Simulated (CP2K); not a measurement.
# C2H8BClSi (SMILES C[SiH2]CBCl): GFN1-xTB, part 2 of 2

CP2K 2026.2. Earlier steps stand in the parts before.

## (3) The distorted shape, same level

Contents of molecule.xyz:

```xyz
13

C     -0.838565    -1.321474     1.219438
Si     0.794035    -0.533474     0.899338
C      0.959635    -0.090374    -0.920662
B     -0.128400     1.309900    -1.381100
Cl     0.429300     2.912900    -2.008600
H     -0.968665    -1.559574     2.271438
H     -1.646565    -0.527974     0.977338
H     -0.980565    -2.151674     0.555238
H      1.832335    -1.495574     1.309538
H      0.965135     0.676926     1.748338
H      0.779235    -0.987974    -1.506962
H      2.053335     0.253826    -1.068162
H     -1.416500     1.146000    -1.313000
```

Contents of job.inp:

```
&FORCE_EVAL
    METHOD Quickstep
    &DFT
        &QS
            METHOD XTB
            EPS_DEFAULT 1.0E-10
            &XTB
                GFN_TYPE 1
                CHECK_ATOMIC_CHARGES F
            &END XTB
        &END QS
        &POISSON
            PERIODIC NONE
            POISSON_SOLVER ANALYTIC
        &END POISSON
        &SCF
            SCF_GUESS ATOMIC
            EPS_SCF 1.0E-07
            MAX_SCF 50
            &OT
                MINIMIZER DIIS
                PRECONDITIONER FULL_ALL
            &END OT
            &OUTER_SCF
                EPS_SCF 1.0E-07
                MAX_SCF 5
            &END OUTER_SCF
        &END SCF
        &PRINT
            &MOMENTS
                PERIODIC F
                REFERENCE COM
                MAX_MOMENT 1
            &END MOMENTS
            &MO_CUBES
                NLUMO 3
                NHOMO -1
                WRITE_CUBE F
            &END MO_CUBES
            &HIRSHFELD OFF
            &END HIRSHFELD
        &END PRINT
    &END DFT
    &SUBSYS
        &CELL
            ABC 11.7 13.1 12.3
            PERIODIC NONE
        &END CELL
        &TOPOLOGY
            COORD_FILE_NAME molecule.xyz
            COORD_FILE_FORMAT XYZ
            &CENTER_COORDINATES
            &END CENTER_COORDINATES
        &END TOPOLOGY
    &END SUBSYS
    &PRINT
        &FORCES ON
        &END FORCES
    &END PRINT
&END FORCE_EVAL

&GLOBAL
    PROJECT job
    RUN_TYPE ENERGY_FORCE
    PRINT_LEVEL MEDIUM
&END GLOBAL
```

The run is started by

```sh
$ OMP_NUM_THREADS=1 cp2k.psmp -i job.inp > job.out 2>&1
```

Standard output:

```text
CP2K| version string:                                       CP2K version 2026.2
 CP2K| Input file name                                                   job.inp

 GLOBAL| Basis set file name                                           BASIS_SET
 GLOBAL| Potential file name                                           POTENTIAL
 GLOBAL| Coordinate file name                                       molecule.xyz
 GLOBAL| Method name                                                        CP2K
 GLOBAL| Project name                                                        job
 GLOBAL| Run type                                                   ENERGY_FORCE
 GLOBAL| FFT library                                                       FFTW3
 GLOBAL| Diagonalization library                                       ScaLAPACK
 GLOBAL| Global print level                                               MEDIUM
 GLOBAL| Total number of message passing processes                             1
 GLOBAL| Number of threads for this process                                    1
 GLOBAL| CPU model name                                                  UNKNOWN

 CELL| Volume [angstrom^3]:                                          1885.221000
 CELL| Vector a [angstrom]:      11.700     0.000     0.000   |a| =    11.700000
 CELL| Vector b [angstrom]:       0.000    13.100     0.000   |b| =    13.100000
 CELL| Vector c [angstrom]:       0.000     0.000    12.300   |c| =    12.300000
 CELL| Angle (b,c), alpha [degree]:                                    90.000000
 CELL| Angle (a,c), beta  [degree]:                                    90.000000
 CELL| Angle (a,b), gamma [degree]:                                    90.000000
 CELL| Numerically orthorhombic:                                             YES
 CELL| Periodicity                                                          NONE

 GENERATE|  Preliminary Number of Bonds generated:                             0
 GENERATE|  Achieved consistency in connectivity generation.

 xTB| Parameter file                                             xTB1_parameters
 xTB| Basis expansion STO-NG                                                   6
 xTB| Basis expansion STO-NG for Hydrogen                                      4
 xTB| Repulsive pair potential accuracy                               0.1000E-09
 xTB| Repulsive enhancement factor                                      0.000000
 xTB| Halogen interaction potential                                            T
 xTB| Halogen interaction potential cutoff radius                         20.000
 xTB| Nonbonded interactions                                                   F
 xTB| vdW potential type:                                              DFTD3(BJ)
 xTB| D3 Dispersion: Parameter                                         dftd3.dat
 xTB| Huckel constants ks kp kd                        1.850     2.250     2.000
 xTB| Huckel constants ksp k2sh                                  2.080     2.850
 xTB| Mataga-Nishimoto exponent                                            2.000
 xTB| Repulsion potential exponent                                         1.500
 xTB| Coordination number scaling kcn(s) kcn(p) kc     0.006    -0.003    -0.005
 xTB| Electronegativity scaling                                           -0.007
 xTB| Halogen potential scaling kxr kx2                          1.300     0.440
 xTB| SCC mixer:                                                       AUTO
 xTB| tblite accuracy:                                                 1.000E+00
 xTB| tblite SCC mixer damping:                                            0.400
 xTB| tblite SCC mixer iterations:                                           250
 xTB| tblite SCC mixer memory:                                               250
 xTB| tblite SCC mixer solver:                                         GVD
 xTB| tblite SCC mixer omega0:                                         1.000E-02
 xTB| tblite SCC mixer min weight:                                     1.000E+00
 xTB| tblite SCC mixer max weight:                                     1.000E+05
 xTB| tblite SCC mixer weight factor:                                  1.000E-02

 vdW POTENTIAL|                                                   Pair Potential
 vdW POTENTIAL|          DFT-D3 (Version 3.1)
 vdW POTENTIAL|          Potential Form: S. Grimme et al, JCP 132: 154104 (2010)
 vdW POTENTIAL|          BJ Damping: S. Grimme et al, JCC 32: 1456 (2011)
 vdW POTENTIAL|          Cutoff Radius [Bohr]:                             15.00
 vdW POTENTIAL|          s6 Scaling Factor:                               1.0000
 vdW POTENTIAL|          a1 Damping Factor:                               0.6300
 vdW POTENTIAL|          s8 Scaling Factor:                               2.4000
 vdW POTENTIAL|          a2 Damping Factor:                               5.0000
 vdW POTENTIAL|          Cutoff for CN calculation:                   0.1000E-05

 ATOMIC KIND INFORMATION

  1. Atomic kind: C                                     Number of atoms:       2

     Orbital Basis Set                                             Carbon_STO-6G

       Number of orbital shell sets:                                           2
       Number of orbital shells:                                               2
       Number of primitive Cartesian functions:                               12
       Number of Cartesian basis functions:                                    4
       Number of spherical basis functions:                                    4
       Norm type:                                                              2

[... 127 lines left out ...]
 Number of orbital functions:                                                 46
 Number of independent orbital functions:                                     46

 SCF WAVEFUNCTION OPTIMIZATION

  ----------------------------------- OT ---------------------------------------
  Minimizer      : DIIS                : direct inversion
                                         in the iterative subspace
                                         using   7 DIIS vectors
                                         safer DIIS on
  Preconditioner : FULL_ALL            : diagonalization, state selective
  Precond_solver : DEFAULT
  stepsize       :    0.15000000                  energy_gap     :    0.08000000
  eps_taylor     :   0.10000E-15                  max_taylor     :             4
  ----------------------------------- OT ---------------------------------------

  Step     Update method      Time    Convergence         Total energy    Change
  ------------------------------------------------------------------------------
     1 OT DIIS     0.15E+00    0.0     0.02932263       -16.0179652923 -1.60E+01
     2 OT DIIS     0.15E+00    0.0     0.02453824       -16.0224160526 -4.45E-03
     3 OT DIIS     0.15E+00    0.0     0.00280966       -16.0406573600 -1.82E-02
[... 6 lines of this table left out ...]
    10 OT DIIS     0.15E+00    0.0     0.00000006       -16.0409688653 -1.10E-11

  *** SCF run converged in    10 steps ***

  Core Hamiltonian energy:                                    -16.17805624940267
  Repulsive potential energy:                                   0.13443869756282
  Electronic energy:                                            0.00651590893918
  DFTB3 3rd order energy:                                       0.00099461424619
  Dispersion energy:                                           -0.00486183660333
  Correction for halogen bonding:                               0.00000000000000

  Total energy:                                               -16.04096886525781

  outer SCF iter =    1 RMS gradient =   0.63E-07 energy =        -16.0409688653
  outer SCF loop converged in   1 iterations or   10 steps

 MULLIKEN POPULATION ANALYSIS

  # Atom   Element   Kind        Atomic population                    Net charge
       1     C          1                 4.193323                     -0.193323
       3     C          1                 4.222512                     -0.222512
       2     Si         2                 3.778461                      0.221539
[... 9 lines of this table left out ...]
      13     H          5                 1.082548                     -0.082548
 # Total charge                          30.000000                      0.000000

 TB_DIPOLE| Dipole type                                             non-periodic
 TB_DIPOLE| Ref. Point [Bohr]      11.34895943      13.09320803      10.40942238
 TB_DIPOLE| Moment [a.u.]          -0.21842531      -0.44584253       0.00303817
 TB_DIPOLE| Moment [Debye]         -0.55518171      -1.13321856       0.00772226
 TB_DIPOLE| Derivative [a.u.]       0.00000000       0.00000000       0.00000000

 -------------------------------------------------------------------------------
 ----                             MULTIGRID INFO                            ----
 -------------------------------------------------------------------------------
 total grid count     :          5852              cutoff [a.u.]            1.00

 PW_GRID| Information for grid number                                          2
 PW_GRID| Cutoff [a.u.]                                                      1.0
 PW_GRID| spherical cutoff:                                                   NO
 PW_GRID|   Bounds   1             -4       4                Points:           9
 PW_GRID|   Bounds   2             -6       5                Points:          12
 PW_GRID|   Bounds   3             -6       5                Points:          12
 PW_GRID| Volume element (a.u.^3)   9.816         Volume (a.u.^3)     12722.1021
 PW_GRID| Grid span                                                    FULLSPACE

 POISSON| Solver                                                        ANALYTIC
 POISSON| Periodicity                                                       NONE

  Eigenvalues of the occupied subspace spin            1
 ---------------------------------------------
      -0.90972941     -0.64607040     -0.61437205     -0.58251087
      -0.57129325     -0.52980302     -0.52079463     -0.51560460
      -0.49628196     -0.49448527     -0.48457446     -0.46232283
      -0.45247745     -0.44119382     -0.43654275
 Fermi Energy [eV] :  -11.878932

 ENERGY| Total FORCE_EVAL ( QS ) energy [hartree]            -16.040968865258126

 FORCES| Atomic forces [hartree/bohr]
 FORCES|   Atom     x               y               z               |f|
 FORCES|      1 -2.54050625E-02  3.65675986E-02 -6.62852674E-05   4.45265187E-02
 FORCES|      2  2.35157398E-02  1.23281874E-02  1.38466213E-02   2.99450020E-02
 FORCES|      3  3.63464290E-04  6.40223439E-02 -8.91127304E-03   6.46405709E-02
[... 10 lines of this table left out ...]
 FORCES| Sum     5.55111512E-17 -3.96384314E-16 -2.16406754E-16
 FORCES| Total atomic force                                       4.55009775E-16

 MEMORY| Estimated peak process memory [MiB]                                 156

 -------------------------------------------------------------------------------
 ----                             MULTIGRID INFO                            ----
 -------------------------------------------------------------------------------
 total grid count     :         18748              cutoff [a.u.]            1.00

 -------------------------------------------------------------------------------
 -                                                                             -
 -                                T I M I N G                                  -
 -                                                                             -
 -------------------------------------------------------------------------------
 SUBROUTINE                       CALLS  ASD         SELF TIME        TOTAL TIME
                                MAXIMUM       AVERAGE  MAXIMUM  AVERAGE  MAXIMUM
 CP2K                                 1  1.0    0.005    0.005    0.197    0.197
 qs_forces                            1  2.0    0.000    0.000    0.113    0.113
 qs_energies                          1  3.0    0.000    0.000    0.110    0.110
 scf_env_do_scf                       1  4.0    0.000    0.000    0.094    0.094
 scf_env_do_scf_inner_loop           10  5.0    0.001    0.001    0.088    0.088
 qs_scf_new_mos                      10  6.0    0.000    0.000    0.080    0.080
 qs_scf_loop_do_ot                   10  7.0    0.000    0.000    0.080    0.080
 dbcsr_multiply_generic             255 11.1    0.005    0.005    0.077    0.077
 qs_init_subsys                       1  2.0    0.002    0.002    0.077    0.077
 ot_scf_mini                         10  8.0    0.000    0.000    0.077    0.077
 qs_dispersion_pairpot_init           1  3.0    0.068    0.068    0.068    0.068
 ot_mini                             10  9.0    0.000    0.000    0.055    0.055
 qs_ot_get_derivative                10 10.0    0.000    0.000    0.043    0.043
 make_m2s                           510 12.1    0.002    0.002    0.031    0.031
 qs_ot_get_derivative_taylor          9 11.0    0.000    0.000    0.030    0.030
 -------------------------------------------------------------------------------

 -------------------------------------------------------------------------------
```

Wall time 0.46 s (1 thread of Arm Neoverse V1, shared host).

## (4) What came out

This closing draws on all 2 parts.

At GFN1-xTB:

| quantity | value |
| --- | --- |
| first shape: total energy | -16.06465 Eh |
| first shape: dipole moment (from atomic charges alone) | 2.21 D |
| first shape: HOMO energy | -11.90 eV |
| first shape: dispersion energy | -13.07 kJ/mol |
| first shape: largest force on an atom | 2.423 eV/Å |
| distorted shape: total energy | -16.04097 Eh |
| distorted shape: dipole moment (from atomic charges alone) | 1.26 D |
| distorted shape: HOMO energy | -11.88 eV |
| distorted shape: dispersion energy | -12.76 kJ/mol |
| distorted shape: largest force on an atom | 3.324 eV/Å |
| energy change with the C3–B4 bond stretched from 1.527 to 1.832 Å | 0.644 eV |

What this shows: With the C3–B4 bond stretched from 1.527 to 1.832 Å the energy rises by 0.64 eV (14.9 kcal/mol). The first shape isn't relaxed at this level, so the change isn't measured from a minimum. The largest force (first shape) is 2.42 eV/Å: the shape isn't a stationary point for this species at this level. The dipole (first shape) comes from point charges on the atoms alone, without atomic dipoles, so it is partial. The dipole (distorted shape) comes from point charges on the atoms alone, without atomic dipoles, so it is partial.
